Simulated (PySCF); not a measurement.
**[Dy(CO3)]+: forces at shaken geometries**

Aim: move all atoms of relaxed [Dy(CO3)]+ at random and read energies and forces. The structure is generated, not taken from experiment.

Computed with PySCF 2.14.0. Level: PBE0, Dy lcecp-1-SVP with ECP55, O def2-SVP, C def2-SVP; scalar-relativistic core potentials, no spin–orbit coupling.

2 further runs of the same task are left out: 2 for a known fault of the program.

## 1. Starting geometry

5 atoms, charge 1, spin multiplicity 1.

Angles: O2–Dy1–O3 66.5°, O2–Dy1–C4 33.3°, O3–Dy1–C4 33.3°, Dy1–O2–C4 93.9°, Dy1–O3–C4 93.9°, Dy1–C4–O2 52.8°, Dy1–C4–O3 52.8°, Dy1–C4–O5 180.0°, O2–C4–O3 105.6°, O2–C4–O5 127.2°, O3–C4–O5 127.2°.

Geometry (Å):

```xyz
5
CDyO3
Dy    0.00000    0.00000   -0.39835
O     1.09957    0.00000    1.27777
O    -1.09957    0.00000    1.27777
C     0.00000    0.00000    2.11267
O     0.00000    0.00000    3.28560
```

Formal oxidation states: Dy +3. Each metal's 9 4f electrons lie in its core potential, so multiplicities, spins and levels count the valence alone. An earlier session relaxed this geometry at PBE0, Dy lcecp-1-SVP with ECP55, O def2-SVP, C def2-SVP (singlet, point group C2v).

Its energy there is -300.198840 Eh.

## 2. Atoms moved at random, σ = 0.15 Å

File run.py (the lines that set the calculation):

```python
mol = gto.M(atom='''
Dy    -0.18390     0.20747    -0.40603
O      1.09297    -0.33232     1.30741
O     -1.13252     0.21071     1.42101
C      0.02195     0.13770     2.03546
O      0.20151    -0.22356     3.19761''',
    basis={'Dy': 'lcecp-1-SVP', 'O': 'def2-SVP', 'C': 'def2-SVP'},
    ecp={'Dy': 'lcecp-1-SVP'},
    charge=1, spin=0)
mf = dft.RKS(mol, xc='PBE0')
mf.grids.atom_grid = (50, 194)  # f atoms: unpruned, at least (60, 302)
mf = mf.density_fit()  # fitting sets: Dy AutoAux, O def2-universal-JKFIT, C def2-universal-JKFIT
mf.conv_tol = 1e-08; mf.max_cycle = 55
mf.kernel(dm0)  # dm0: the density of the relaxed state
```

Command:

```
> OMP_NUM_THREADS=2 python run.py
```

What it wrote:

```text
init E= -299.640216894309
  HOMO = -0.642563790255277  LUMO = -0.418726399988518  gap/eV = 6.09093
cycle= 1 E= -300.01515785466  delta_E= -0.375  |g|= 0.677  |ddm|= 1.32
  HOMO = -0.341622703333053  LUMO = -0.324351432929777  gap/eV = 0.46998
cycle= 2 E= -294.475525351683  delta_E= 5.54  |g|= 4.33  |ddm|= 4.69
  HOMO = -0.396599126747084  LUMO = -0.302948218888694  gap/eV = 2.54837
cycle= 3 E= -300.095805598663  delta_E= -5.62  |g|= 0.423  |ddm|= 4.39
  HOMO = -0.373629901770965  LUMO = -0.328332547272794  gap/eV = 1.23260
cycle= 4 E= -300.106670337366  delta_E= -0.0109  |g|= 0.365  |ddm|= 0.608
  HOMO = -0.407852894650244  LUMO = -0.325097728555278  gap/eV = 2.25188
cycle= 5 E= -300.132944507674  delta_E= -0.0263  |g|= 0.0525  |ddm|= 0.276
  HOMO = -0.408862423245942  LUMO = -0.321013441382853  gap/eV = 2.39049
cycle= 6 E= -300.133524081701  delta_E= -0.00058  |g|= 0.0313  |ddm|= 0.0661
  HOMO = -0.411986061409941  LUMO = -0.319683725189133  gap/eV = 2.51167
cycle= 7 E= -300.13371078003  delta_E= -0.000187  |g|= 0.00954  |ddm|= 0.0275
  HOMO = -0.412741945241649  LUMO = -0.319594759203451  gap/eV = 2.53466
cycle= 8 E= -300.133727107995  delta_E= -1.63e-05  |g|= 0.00472  |ddm|= 0.0114
  HOMO = -0.412946863598137  LUMO = -0.319760368422621  gap/eV = 2.53573
cycle= 9 E= -300.133731703869  delta_E= -4.6e-06  |g|= 0.000804  |ddm|= 0.00433
  HOMO = -0.412874157731579  LUMO = -0.319799726921769  gap/eV = 2.53268
cycle= 10 E= -300.133731882839  delta_E= -1.79e-07  |g|= 0.00014  |ddm|= 0.000983
  HOMO = -0.412863804585317  LUMO = -0.319800484130589  gap/eV = 2.53238
cycle= 11 E= -300.133731891625  delta_E= -8.79e-09  |g|= 3.49e-05  |ddm|= 0.000303
  HOMO = -0.412857079060647  LUMO = -0.319803710768582  gap/eV = 2.53211
Extra cycle  E= -300.13373189142  delta_E= 2.05e-10  |g|= 6.84e-05  |ddm|= 0.000146
converged SCF energy = -300.13373189142
```

It took 2.9 s on 2 threads of Arm Neoverse V1, shared host.

It gives: E = -300.133732 Eh (+1.772 eV from the relaxed state), HOMO -11.23 eV, LUMO -8.70 eV, Mulliken charge on Dy1 +1.51 e, largest force component 6.690 eV/Å. 

| atom | Fx | Fy | Fz (eV/Å) |
| --- | --- | --- | --- |
| Dy1 | 1.202 | -0.993 | 1.949 |
| O2 | -1.819 | 2.792 | -5.257 |
| O3 | -0.450 | 1.862 | -2.274 |
| C4 | 2.969 | -6.690 | 6.481 |
| O5 | -1.903 | 3.030 | -0.899 |

## 3. Atoms moved at random, σ = 0.06 Å

File run.py (the lines that set the calculation):

```python
mol = gto.M(atom='''
Dy     0.00841     0.01199    -0.32415
O      1.02768     0.03245     1.31992
O     -1.05619     0.02787     1.16470
C     -0.01173    -0.05775     2.14280
O      0.03183    -0.01456     3.25218''',
    basis={'Dy': 'lcecp-1-SVP', 'O': 'def2-SVP', 'C': 'def2-SVP'},
    ecp={'Dy': 'lcecp-1-SVP'},
    charge=1, spin=0)
mf = dft.RKS(mol, xc='PBE0')
mf.grids.atom_grid = (50, 194)  # f atoms: unpruned, at least (60, 302)
mf = mf.density_fit()  # fitting sets: Dy AutoAux, O def2-universal-JKFIT, C def2-universal-JKFIT
mf.conv_tol = 1e-08; mf.max_cycle = 55
mf.kernel(dm0)  # dm0: the density of the relaxed state
```

Command:

```
> OMP_NUM_THREADS=2 python run.py
```

What it wrote:

```text
init E= -300.314107332475
  HOMO = -0.445210385687322  LUMO = -0.291394770696837  gap/eV = 4.18554
cycle= 1 E= -300.156008478317  delta_E= 0.158  |g|= 0.187  |ddm|= 0.559
  HOMO = -0.517919680357937  LUMO = -0.274617587185332  gap/eV = 6.62059
cycle= 2 E= -300.14803256525  delta_E= 0.00798  |g|= 0.288  |ddm|= 0.462
  HOMO = -0.49674589047488  LUMO = -0.286438731937629  gap/eV = 5.72275
cycle= 3 E= -300.164796320811  delta_E= -0.0168  |g|= 0.0457  |ddm|= 0.235
  HOMO = -0.493417114237488  LUMO = -0.289124192980289  gap/eV = 5.55909
cycle= 4 E= -300.165215774075  delta_E= -0.000419  |g|= 0.0168  |ddm|= 0.0565
  HOMO = -0.494413445615692  LUMO = -0.289173820414891  gap/eV = 5.58485
cycle= 5 E= -300.165265969791  delta_E= -5.02e-05  |g|= 0.00594  |ddm|= 0.0155
  HOMO = -0.493919410426919  LUMO = -0.289346751752781  gap/eV = 5.56671
cycle= 6 E= -300.165272556518  delta_E= -6.59e-06  |g|= 0.00135  |ddm|= 0.00539
  HOMO = -0.493883540914798  LUMO = -0.289280086698113  gap/eV = 5.56754
cycle= 7 E= -300.165272955559  delta_E= -3.99e-07  |g|= 0.000338  |ddm|= 0.00161
  HOMO = -0.49389892147018  LUMO = -0.289270380043746  gap/eV = 5.56823
cycle= 8 E= -300.165272970247  delta_E= -1.47e-08  |g|= 0.000252  |ddm|= 0.000457
  HOMO = -0.493905480602454  LUMO = -0.289270840511076  gap/eV = 5.56839
cycle= 9 E= -300.165272982557  delta_E= -1.23e-08  |g|= 2.35e-05  |ddm|= 0.000201
  HOMO = -0.493907032066069  LUMO = -0.289271892847488  gap/eV = 5.56841
cycle= 10 E= -300.165272982724  delta_E= -1.68e-10  |g|= 5.27e-06  |ddm|= 3.84e-05
  HOMO = -0.493906147188618  LUMO = -0.289271404556192  gap/eV = 5.56839
Extra cycle  E= -300.165272982729  delta_E= -5.12e-12  |g|= 4.96e-06  |ddm|= 1.22e-05
converged SCF energy = -300.165272982729
```

It took 3 s on 2 threads of Arm Neoverse V1, shared host.

Result: E = -300.165273 Eh (+0.913 eV from the relaxed state), HOMO -13.44 eV, LUMO -7.87 eV, Mulliken charge on Dy1 +1.34 e, largest force component 7.464 eV/Å. 

| atom | Fx | Fy | Fz (eV/Å) |
| --- | --- | --- | --- |
| Dy1 | 1.495 | 0.097 | -5.753 |
| O2 | 3.366 | -0.543 | 0.746 |
| O3 | -3.991 | -0.575 | 4.716 |
| C4 | 0.366 | 1.360 | -7.173 |
| O5 | -1.236 | -0.340 | 7.464 |

## 4. Atoms moved at random, σ = 0.15 Å

File run.py (the lines that set the calculation):

```python
mol = gto.M(atom='''
Dy     0.08059     0.19668    -0.37643
O      0.96177    -0.03592     1.30811
O     -1.16634    -0.09006     1.04600
C      0.06435     0.06885     2.16438
O      0.05963    -0.13955     3.41340''',
    basis={'Dy': 'lcecp-1-SVP', 'O': 'def2-SVP', 'C': 'def2-SVP'},
    ecp={'Dy': 'lcecp-1-SVP'},
    charge=1, spin=0)
mf = dft.RKS(mol, xc='PBE0')
mf.grids.atom_grid = (50, 194)  # f atoms: unpruned, at least (60, 302)
mf = mf.density_fit()  # fitting sets: Dy AutoAux, O def2-universal-JKFIT, C def2-universal-JKFIT
mf.conv_tol = 1e-08; mf.max_cycle = 55
mf.kernel(dm0)  # dm0: the density of the relaxed state
```

Command:

```
> OMP_NUM_THREADS=2 python run.py
```

What it wrote:

```text
init E= -299.89953171709
  HOMO = -0.588567169689789  LUMO = -0.365625616162415  gap/eV = 6.06655
cycle= 1 E= -300.091806454548  delta_E= -0.192  |g|= 0.432  |ddm|= 1.02
  HOMO = -0.407309264961306  LUMO = -0.300202211232971  gap/eV = 2.91453
cycle= 2 E= -299.853467040511  delta_E= 0.238  |g|= 1.15  |ddm|= 1.17
  HOMO = -0.470425239579875  LUMO = -0.290410256454553  gap/eV = 4.89846
cycle= 3 E= -300.130434379599  delta_E= -0.277  |g|= 0.122  |ddm|= 0.901
  HOMO = -0.483941289127472  LUMO = -0.294168963304806  gap/eV = 5.16397
cycle= 4 E= -300.133177737871  delta_E= -0.00274  |g|= 0.0442  |ddm|= 0.126
  HOMO = -0.48215254112074  LUMO = -0.29590252257287  gap/eV = 5.06812
cycle= 5 E= -300.13354116926  delta_E= -0.000363  |g|= 0.012  |ddm|= 0.0371
  HOMO = -0.48168818846235  LUMO = -0.295582387979628  gap/eV = 5.06420
cycle= 6 E= -300.133563233779  delta_E= -2.21e-05  |g|= 0.00498  |ddm|= 0.0109
  HOMO = -0.48193077646345  LUMO = -0.295343724007317  gap/eV = 5.07729
cycle= 7 E= -300.13356870425  delta_E= -5.47e-06  |g|= 0.00161  |ddm|= 0.00553
  HOMO = -0.482151593720889  LUMO = -0.295305779411795  gap/eV = 5.08433
cycle= 8 E= -300.133569023563  delta_E= -3.19e-07  |g|= 0.00104  |ddm|= 0.00176
  HOMO = -0.482015369720866  LUMO = -0.295355737437941  gap/eV = 5.07927
cycle= 9 E= -300.133569261796  delta_E= -2.38e-07  |g|= 0.000169  |ddm|= 0.000987
  HOMO = -0.482026024597086  LUMO = -0.295353002462736  gap/eV = 5.07963
cycle= 10 E= -300.133569269277  delta_E= -7.48e-09  |g|= 2.93e-05  |ddm|= 0.000206
  HOMO = -0.482022946160193  LUMO = -0.295353967908795  gap/eV = 5.07952
Extra cycle  E= -300.133569268564  delta_E= 7.13e-10  |g|= 6.89e-05  |ddm|= 7.81e-05
converged SCF energy = -300.133569268564
```

Wall time 3 s (2 threads of Arm Neoverse V1, shared host).

Read off: E = -300.133569 Eh (+1.776 eV from the relaxed state), HOMO -13.12 eV, LUMO -8.04 eV, Mulliken charge on Dy1 +1.39 e, largest force component 7.562 eV/Å. 

| atom | Fx | Fy | Fz (eV/Å) |
| --- | --- | --- | --- |
| Dy1 | -1.616 | 0.201 | -3.711 |
| O2 | 6.003 | 0.696 | 1.708 |
| O3 | -0.445 | 0.975 | 2.495 |
| C4 | -3.102 | -4.047 | 7.071 |
| O5 | -0.840 | 2.174 | -7.562 |

## 5. The displacements side by side

| σ (Å) | energy rise (eV) | harmonic estimate −½ F·u (eV) | largest force component (eV/Å) |
| --- | --- | --- | --- |
| 0.15 | 1.772 | 1.885 | 6.69 |
| 0.06 | 0.913 | 0.973 | 7.46 |
| 0.15 | 1.776 | 1.521 | 7.56 |

Every displacement raises the energy. For a harmonic well the rise equals −½ F·u; the two differ by at most 14 % here (a move with σ = 0.15 Å), from anharmonicity, the grid and the small forces left at the relaxed point. The bases are small and lack diffuse functions. Spin–orbit coupling is left out.
